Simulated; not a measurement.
# ThSb3 (AuCu3 type): from the first guess to the electronic structure, part 2 of 2

What volume does ThSb3 (AuCu3 type) take, and is it a metal or an insulator at this level? The pressure is brought towards zero step by step, and the electronic structure follows. The cell was built by placing the elements on the sites of a structure type; the runs don't test whether it is the stable form.

DFT PBEsol, scalar-relativistic, plane waves, PAW. The steps go on from the part before.

## Step 8: The electronic structure

The input, input.yaml:

```yaml
crystal:
  lattice:
    - [4.7148909326, 0.0, 0.0]
    - [0.0, 4.7148909326, 0.0]
    - [0.0, 0.0, 4.7148909326]
  atoms:
    - { symbol: Th, position: [0.0, 0.0, 0.0] }
    - { symbol: Sb, position: [0.0, 0.5, 0.5] }
    - { symbol: Sb, position: [0.5, 0.5, 0.0] }
    - { symbol: Sb, position: [0.5, 0.0, 0.5] }
basis:
  ecutwfc: 420
  ecutrho_ratio: 4
kpoints:
  mp_grid: { grid: [8, 8, 8] }
  band_path:
    path:
      - [[0.0, 0.0, 0.0], [0.0, 0.5, 0.0], [0.5, 0.5, 0.0], [0.0, 0.0, 0.0], [0.5, 0.5, 0.5], [0.0, 0.5, 0.0]]
      - [[0.5, 0.5, 0.5], [0.5, 0.5, 0.0]]
    npoints: 14
hamiltonian:
  xc: pbesol
scf:
  occupations: { method: gaussian, width: 0.05 }
output:
  forces: true
  stress: true
  eigenvalues: true
  populations: true
  hubbard: { sites: [{ species: Th, l: f }] }
  dos: { projected: true, de: 0.02, nscf_kmesh: { grid: [12, 12, 12] } }
  bader: false
```

Output:

```text
Warning: RAYON_NUM_THREADS=4 ignored (pool sized by the plan → 4); use --threads N
Th: projections on atomic orbitals take those of the free atom [Xe 4f14 5d10] 5f0 6s2 6p6 6d2 7s2, of charge +0.00 (hamiltonian.pseudopotentials.projection_atoms); the dataset's partial waves leave at most 9.8e-5 of an orbital's norm unspanned inside its sphere
Engine: dft, aarch64-unknown-linux-gnu
Pseudopotentials: kind: paw
Pseudopotential: Th, paw, valence charge 12, recommended cutoff 420 eV (normal), Th.paw
Pseudopotential: Sb, paw, valence charge 15, recommended cutoff 420 eV (normal), Sb.paw
Functional definition: PBEsol
  exchange = pbesol_x
  correlation = pbesol_c
Crystal: 4 atoms, lattice volume = 104.813 Å³
Basis set: ecut = 420 eV, 2103 PW (Γ), exchange–correlation on 64×64×64 points (8 copies of the dense FFT grid, shifted against one another)
Bands: 35, of which v1, the nominal top of the filled ones, is band 29 counted from 1 (28 counted from 0)
Symmetry: 48 space group operations
Space group: Pm-3m (ITA 221), of the structure as read, at distance tolerance 4.7e-5 Å
k-points: 35 of 512
Non-local potential: Th, projectors of the file, l = 0: 3, l = 1: 2, l = 2: 2, l = 3: 3
Non-local potential: Sb, projectors of the file, l = 0: 2, l = 1: 2, l = 2: 2, l = 3: 2
PAW form: soft (Blöchl's): semilocal exchange-correlation on the pseudo side does not see the compensation charge
PAW frozen core: Th, regenerated for the run's functional, and the local potential with it (the file was generated under x = pbe(κ = 0.804, μ = 0.2195149727645171), c = pbe(β = 0.06672455060314922))
PAW frozen core: Sb, regenerated for the run's functional, and the local potential with it (the file was generated under x = pbe(κ = 0.804, μ = 0.2195149727645171), c = pbe(β = 0.06672455060314922))
PAW one-centre angular grid: Th, 590 points (default); XC on 64 Gauss nodes
PAW one-centre angular grid: Sb, 590 points (default); XC on 64 Gauss nodes
Initial density: superposition of atomic densities (neutral atoms: chi_scale 0, normalization atom), corrected by the library's trained network
Initial wavefunctions: pseudopotential atomic-orbital guess
Functional: x = pbesol(κ = 0.804, μ = 0.12345679012345678), c = pbesol(β = 0.046)
SCF iter   1: F=—  HF=-32282.499882 eV  |F-HF|=—  |Δ(HF+E_count)|=         —  Δρ=3.78e-3  dr2=1.11e-2  ethr=1.77e-3  ⟨swp⟩=6.0  Hψ=4822  notcnv=0
preconditioner: auto → Kerker (q_TF=auto, 2.465 Å⁻¹)  [metal: Δε(μ)=0.011 eV  Ē_g=6.407 eV  σ=0.050 eV  W_gap=0.12  n_scr=26 (ndim 8)  ℏωp=15.8 eV  f_vac=0.000  D(μ)=3.30/eV (n_scr^D=26)]
SCF iter   2: F=—  HF=-32282.495988 eV  |F-HF|=—  |Δ(HF+E_count)|=   3.89e-3  Δρ=2.21e-3  dr2=3.63e-3  ethr=1.94e-5  ⟨swp⟩=2.0  Hψ=2111  notcnv=0  defer=49
SCF iter   3: F=—  HF=-32282.495639 eV  |F-HF|=—  |Δ(HF+E_count)|=   3.48e-4  Δρ=4.66e-4  dr2=2.58e-4  ethr=6.37e-6  ⟨swp⟩=2.0  Hψ=2119  notcnv=0  defer=49
SCF iter   4: F=—  HF=-32282.495539 eV  |F-HF|=—  |Δ(HF+E_count)|=   9.98e-5  Δρ=1.82e-4  dr2=6.88e-5  ethr=4.53e-7  ⟨swp⟩=2.0  Hψ=2091  notcnv=0  defer=49
SCF iter   5: F=—  HF=-32282.495509 eV  |F-HF|=—  |Δ(HF+E_count)|=   3.03e-5  Δρ=7.56e-5  dr2=1.38e-5  ethr=1.21e-7  ⟨swp⟩=2.0  Hψ=1295  notcnv=0  defer=49
SCF iter   6: F=—  HF=-32282.495505 eV  |F-HF|=—  |Δ(HF+E_count)|=   3.67e-6  Δρ=1.78e-5  dr2=7.34e-7  ethr=2.42e-8  ⟨swp⟩=2.0  Hψ=1454  notcnv=0  defer=49
SCF iter   7: F=-32282.495505 eV  HF=-32282.495505 eV  |F-HF|=4.29e-9  |Δ(HF+E_count)|=   1.66e-7  Δρ=2.82e-6  dr2=1.41e-8  ethr=1.75e-10  ⟨swp⟩=7.8  Hψ=5562  notcnv=0
SCF 1 converged in 7 iterations: F = -32282.495505 eV  dr2 = 1.41e-8
NSCF: frozen V_eff on 86 k-points
NSCF: frozen V_eff on 84 k-points
SCF converged after 7 iterations
Free energy (F): -32282.495505 eV
Harris-Foulkes:  -32282.495505 eV  (|F-HF|=4.29e-9)
Internal energy: -32282.490995 eV  (E = F + TS)
E sigma→0 (E₀):  -32282.493250 eV
Entropy (-TS):   -0.004511 eV (-1.128 meV/atom)
Fermi energy:    14.154511 eV
--- Per-component energies (eV) ---
  E_band       = -344.863079
  E_kinetic    = 853.397289
  E_local      = -4563.581117  (includes V_loc(G=0)·N_el)
  E_nonlocal   = 1256.432034
  E_hartree    = 2056.912098
  E_xc         = -800.906424
  E_vxc        = -471.149092  (∫ρ·V_xc dr)
  E_paw        = -25375.860282  (= ΣΔE_a)
  E_vpaw       = -1533.789789  (= ΣTr[D̂ρ^β])
  E_aug_tail   = -0.000006  (compensation charges beyond the density's cutoff)
  E_ewald      = -5710.017485
  E_core_change = 1.132900  (= ΣΔE_core)
  E_smearing   = -0.004511  (= −TS)
  E_closure    = -0.000000  (closes the sum)
  Σ components = -32282.495505   (vs F -32282.495505, Δ=0.00e0)
--- Forces (eV/Å), atoms counted from 1 ---
  atom   1  Th    -0.00000000     0.00000000    -0.00000000
  atom   2  Sb     0.00000000    -0.00000000    -0.00000000
  atom   3  Sb     0.00000000    -0.00000000    -0.00000000
  atom   4  Sb     0.00000000    -0.00000000    -0.00000000
  max |Σ_I F_I| component: 6.28e-29 eV/Å
--- Stress (GPa, compression-positive) ---
       -0.003098       0.000000      -0.000000
        0.000000      -0.003098       0.000000
        0.000000       0.000000      -0.003098
  P = ⅓ Tr σ = -0.0031 GPa (-0.031 kbar)
--- Band table (eV; the first three rows and the last of 35) ---
  k-point 0: bands = ["-25.7808", "-14.9426", "-14.9258", "-14.9258", "-14.9258", "-14.8730", "-14.8730", "-14.8011", "-14.8011", "-14.7992", "-14.7992", "-14.7992", "-14.7991", "-14.7991", "-14.7991", "-14.7308", "-3.8129", "-3.8129", "-3.8129", "1.5964", "6.1927", "6.1927", "10.0480", "10.0480", "10.0480", "13.1976", "13.1976", "13.1976", "14.8004", "14.8004", "14.8004", "14.8927", "14.8927", "14.9700", "15.9057"]
  k-point 1: bands = ["-25.7804", "-14.9403", "-14.9255", "-14.9211", "-14.9211", "-14.8753", "-14.8729", "-14.8041", "-14.8041", "-14.8009", "-14.7994", "-14.7994", "-14.7994", "-14.7992", "-14.7987", "-14.7330", "-3.8499", "-3.8069", "-3.8069", "1.7389", "5.9215", "6.2452", "10.0402", "10.0402", "10.2292", "12.5516", "12.8930", "12.8930", "14.8336", "14.9488", "15.2120", "15.2120", "15.4295", "15.4713", "15.8826"]
  k-point 2: bands = ["-25.7795", "-14.9343", "-14.9246", "-14.9078", "-14.9078", "-14.8816", "-14.8727", "-14.8182", "-14.8182", "-14.8004", "-14.8002", "-14.8001", "-14.8001", "-14.7992", "-14.7920", "-14.7393", "-3.9358", "-3.7925", "-3.7925", "2.1409", "5.2456", "6.3834", "9.9987", "9.9987", "10.7670", "11.6112", "12.5256", "12.5256", "14.9231", "14.9249", "15.7467", "15.7467", "15.8175", "15.9127", "16.0676"]
  k-point 34: bands = ["-25.7746", "-14.9108", "-14.9108", "-14.9108", "-14.8675", "-14.8675", "-14.8675", "-14.8609", "-14.8609", "-14.8609", "-14.8256", "-14.7870", "-14.7870", "-14.7553", "-14.7553", "-14.7553", "-3.9327", "-3.9327", "-3.9327", "4.4964", "4.4964", "4.4964", "7.9159", "10.1480", "10.1480", "10.1480", "14.7884", "15.1982", "15.1982", "15.1982", "15.8486", "15.8486", "15.8486", "16.1841", "16.6374"]
--- Löwdin populations: 4 sites ---
  site symbol       q [e]
     0     Th     12.1168
     1     Sb     14.9002
     2     Sb     14.9002
     3     Sb     14.9002
  spilling = 0.003201 (of n_electrons = 57.000000)
--- Occupation matrices: 1 shell (Löwdin-built; ε = 2.00e-2, provisional) ---
  Th0 f_5F: site group Oh (m-3m)
  Th0 f_5F -      Tr n = 0.4284  λ = 0.036 0.036 0.036 0.047 0.092 0.092 0.092  [4× z3 0.25 (T1u 0.75) T1u(0.75) | 3× z(x2-y2) 0.33 (T2u 1.00) T2u(1.00)]
  Tr n, λ and their labels are of the run-group-symmetrised matrices; stabiliser: 96 of 96 elements of G0×{1,Θ} (closed), max defect 3.6e-16 at τ = 4.2e-3
```

It took 8.2 s on 4 threads of an Arm CPU, shared host; peak memory 0.51 GiB.

This gives: volume 26.203 Å³/atom, pressure 0.00 GPa, no gap.

Band energies at the corners of the path (eV from the Fermi level), the three nearest on each side:

| point | filled | empty |
| --- | --- | --- |
| Γ | -0.96 -0.96 -0.96 | 0.65 0.65 0.65 |
| X | -1.77 -1.77 -0.94 | 0.93 1.16 1.16 |
| M | -1.90 -1.24 -1.24 | 1.07 1.41 1.55 |
| R | -4.01 -4.01 -4.01 | 0.63 1.04 1.04 |

Bands that cross the Fermi level on the path (counted from 0), with the number of crossings: 26: 3, 27: 3, 28: 6, 29: 2.

The density of states, summed over windows 1 eV wide (Fermi level at zero):

| from | to | total | Sb 5p | Th 6d | Th 5f |
| --- | --- | --- | --- | --- | --- |
| -7 | -6 | 0.00 | 0.00 | 0.00 | 0.00 |
| -6 | -5 | 0.88 | 0.65 | 0.08 | 0.01 |
| -5 | -4 | 2.00 | 1.47 | 0.27 | 0.03 |
| -4 | -3 | 3.45 | 2.37 | 0.78 | 0.06 |
| -3 | -2 | 1.82 | 1.16 | 0.36 | 0.08 |
| -2 | -1 | 2.71 | 1.70 | 0.42 | 0.29 |
| -1 | 0 | 2.01 | 1.15 | 0.32 | 0.32 |
| 0 | 1 | 2.53 | 1.02 | 0.65 | 0.61 |

Below -7 eV the file holds 4.0 more states, down to its end at -10 eV.

The shells' filling, with natural orbitals sorted by occupation:

| shell | channel | electrons | over 0.8 | 0.2 to 0.8 | under 0.2 |
| --- | --- | --- | --- | --- | --- |
| Th 5f (atom 1) | each spin | 0.43 | 0 | 0 | 7 |

## Step 9: Outcome

The summary covers parts 1 to 2. Changes of volume or cell count from the first structure of part 1.

```
                 quantity                                                                      value
              space group                                                            Pm-3m (No. 221)
        conventional cell  a = 4.715 Å, b = 4.715 Å, c = 4.715 Å, α = 90.00°, β = 90.00°, γ = 90.00°
                   volume                                                             26.203 Å³/atom
                 pressure                                                                   0.00 GPa
                      gap                                                               none (metal)
states at the Fermi level                                                        1.7 per eV per cell
```

What this shows: Over the 5 runs shown the cell moved from 30.71 to 26.20 Å³/atom, a change of -14.7 %, where the pressure is zero within 0.01 GPa. There is no gap at this level of theory; the largest share of the states at the Fermi level is Sb 5p (55 % of the projected weight). Spin–orbit coupling is left out, though the cell holds Th; in elements this heavy it can shift levels and gaps by tenths of an eV.
